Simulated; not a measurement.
# Ti2W3: properties of a relaxed candidate, part 3 of 3

Aim: for this structure of Ti2W3, see whether it has a gap, which orbitals make up the states near it and how charge is shared, tighten the relaxation and compute its phonons.

DFT PBE, scalar-relativistic, plane waves, PAW. Earlier steps stand in the parts before.

## (4) Linear response at Γ

Contents of input.yaml:

```yaml
crystal:
  lattice:
    - [-1.5926614981, 1.5926614981, 7.9554427901]
    - [1.5926614981, -1.5926614981, 7.9554427901]
    - [1.5926614981, 1.5926614981, -7.9554427901]
  atoms:
    - { symbol: Ti, position: [0.9010436095, 0.9010436095, 0.0] }
    - { symbol: Ti, position: [0.0989563905, 0.0989563905, 0.0] }
    - { symbol: W, position: [0.7034421507, 0.7034421507, 0.0] }
    - { symbol: W, position: [0.2965578493, 0.2965578493, 0.0] }
    - { symbol: W, position: [0.5, 0.5, 0.0] }
basis:
  ecutwfc: 420
kpoints:
  mp_grid: { grid: [16, 16, 16] }
hamiltonian:
  xc: pbe
scf:
  occupations: { method: fermi_dirac, width: 0.15 }
output:
  eigenvalues: true
phonons:
  method: dfpt
  eigenvectors: true
```

Command:

```console
$ dft run input.yaml --threads 1 --pin off --max-ram 3072MiB --backend cpu --events-out ev --progress --plain --runs-dir out
```

Output:

```text
Warning: RAYON_NUM_THREADS=1 ignored (pool sized by the plan → 1); use --threads N
band count auto-derived: 41 (N_el = 66.0; filled up to band 33; 40 by the electrons, moments and atoms)
zone centre: on kpoints.mp_grid the ground state, and the responses unless they are solved on pairs of k-points, stand on 621 of the mesh's 4096 k-points, reduced under 4 symmetry operations, with k and −k counted as one. Each operation leaves every solved displacement unchanged or reverses it
Engine: dft, x86_64-unknown-linux-gnu
Pseudopotentials: kind: paw
Pseudopotential: Ti, paw, valence charge 12, recommended cutoff 420 eV (normal), Ti.paw
Pseudopotential: W, paw, valence charge 14, recommended cutoff 420 eV (normal), W.paw
Functional definition: PBE
  parameter kappa = 0.804
  parameter beta = 0.06672455060314922
  exchange = pbe_x(kappa = kappa, mu = beta*pi^2/3)
  correlation = pbe_c(beta = beta)
Crystal: 5 atoms, lattice volume = 80.718 Å³
Basis set: ecut = 420 eV, 1591 PW (Γ), exchange–correlation on 120×120×120 points (8 copies of the dense FFT grid, shifted against one another)
Bands: 41, of which v1, the nominal top of the filled ones, is band 33 counted from 1 (32 counted from 0)
Symmetry: 16 space group operations
k-points: 621 of 4096 (irreducible under 4 space group operations, time reversal used)
Non-local potential: Ti, projectors of the file, l = 0: 3, l = 1: 2, l = 2: 3, l = 3: 1
Non-local potential: W, projectors of the file, l = 0: 3, l = 1: 2, l = 2: 2, l = 3: 1
PAW form: soft (Blöchl's): semilocal exchange-correlation on the pseudo side does not see the compensation charge
PAW one-centre angular grid: Ti, 590 points (default); XC on 64 Gauss nodes
PAW one-centre angular grid: W, 590 points (default); XC on 64 Gauss nodes
Initial density: superposition of atomic densities (neutral atoms: chi_scale 0, normalization atom), corrected by the library's trained network
Initial wavefunctions: pseudopotential atomic-orbital guess
Functional: x = pbe(κ = 0.804, μ = 0.2195149727645171), c = pbe(β = 0.06672455060314922)
SCF iter   1: F=—  HF=-36154.011691 eV  |F-HF|=—  |Δ(HF+E_count)|=         —  Δρ=1.18e-2  dr2=8.86e-1  ethr=1.77e-3  ⟨swp⟩=4.0  Hψ=93263  notcnv=0
preconditioner: auto → Kerker (q_TF=auto, 2.638 Å⁻¹)  [metal: Δε(μ)=0.001 eV  Ē_g=4.267 eV  σ=0.150 eV  W_gap=0.00  n_scr=22 (ndim 8)  ℏωp=21.1 eV  f_vac=0.000  D(μ)=5.87/eV (n_scr^D=60)]
SCF iter   2: F=—  HF=-36153.974114 eV  |F-HF|=—  |Δ(HF+E_count)|=   3.76e-2  Δρ=5.82e-3  dr2=2.28e-1  ethr=1.34e-3  ⟨swp⟩=1.0  Hψ=30429  notcnv=0
SCF iter   3: F=—  HF=-36153.961932 eV  |F-HF|=—  |Δ(HF+E_count)|=   1.22e-2  Δρ=9.63e-4  dr2=8.87e-4  ethr=3.46e-4  ⟨swp⟩=1.3  Hψ=25697  notcnv=0
SCF iter   4: F=—  HF=-36153.961754 eV  |F-HF|=—  |Δ(HF+E_count)|=   1.78e-4  Δρ=1.97e-4  dr2=1.33e-4  ethr=1.34e-6  ⟨swp⟩=2.0  Hψ=33706  notcnv=0
SCF iter   5: F=—  HF=-36153.961741 eV  |F-HF|=—  |Δ(HF+E_count)|=   1.26e-5  Δρ=4.78e-5  dr2=2.01e-6  ethr=2.01e-7  ⟨swp⟩=1.1  Hψ=25543  notcnv=0
SCF iter   6: F=—  HF=-36153.961815 eV  |F-HF|=—  |Δ(HF+E_count)|=   7.39e-5  Δρ=1.04e-5  dr2=1.58e-7  ethr=3.05e-9  ⟨swp⟩=2.2  Hψ=36631  notcnv=0
SCF iter   7: F=—  HF=-36153.961815 eV  |F-HF|=—  |Δ(HF+E_count)|=   1.33e-8  Δρ=1.75e-6  dr2=1.49e-9  ethr=2.39e-10  ⟨swp⟩=2.4  Hψ=34934  notcnv=0
SCF iter   8: F=—  HF=-36153.961815 eV  |F-HF|=—  |Δ(HF+E_count)|=  1.82e-10  Δρ=5.02e-7  dr2=1.98e-10  ethr=2.25e-12  ⟨swp⟩=2.0  Hψ=44594  notcnv=0
SCF iter   9: F=-36153.961815 eV  HF=-36153.961815 eV  |F-HF|=0.00e0  |Δ(HF+E_count)|=  5.09e-11  Δρ=1.02e-7  dr2=5.00e-12  ethr=1.00e-12  ⟨swp⟩=5.5  Hψ=118119  notcnv=0
the search or the solves at the SCF's close seem to have found levels that the self-consistency loop had missed (the run counts 1). By its estimate they hold under 1e-12 electrons; where the run keeps them, the occupations were computed again with them
SCF 1 converged in 9 iterations: F = -36153.961815 eV  dr2 = 5.00e-12
DFPT response loops at Γ: preconditioner auto → Kerker (q_TF=auto, 2.638 Å⁻¹) (partly filled bands, converged f_vac=0.000); β = 1.00, the filter's whole step (`scf.mixing.beta` (0.50) is not read by the response loops under this deck's `scf.mixing.preconditioner`; to damp them name `kerker` or `kerker_dos`, under which they read `scf.mixing.beta`, and type it under 1.00, their step now; both keys bind the ground state too); Broyden in place of MSR1
the run's response loops start from zero, take more passes and end by a threshold: the memory limit or budget leaves too little room for the subspace of the ground state's own states beside the solves, or none could be made (phonons.method)
```

It took 18 min on 1 thread of Intel Xeon Platinum 8259CL at 2.50GHz (Skylake/Cascade Lake), shared host.

It was stopped at the time limit.

## (5) Results

What follows sums up all 3 parts.

```
                 quantity                         value
                      gap                  none (metal)
states at the Fermi level          6.36 per eV per cell
            Bader charges  Ti +1.07, W -1.11 to -0.51 e
```

**Reading.** There is no gap at this level. Of the projected weight within 0.25 eV of the Fermi level, the largest part is W 5d (51 %) and Ti 3d (39 %). Bader charges go up to 1.1 e. Spin-orbit coupling is left out, which matters for the bands of W.
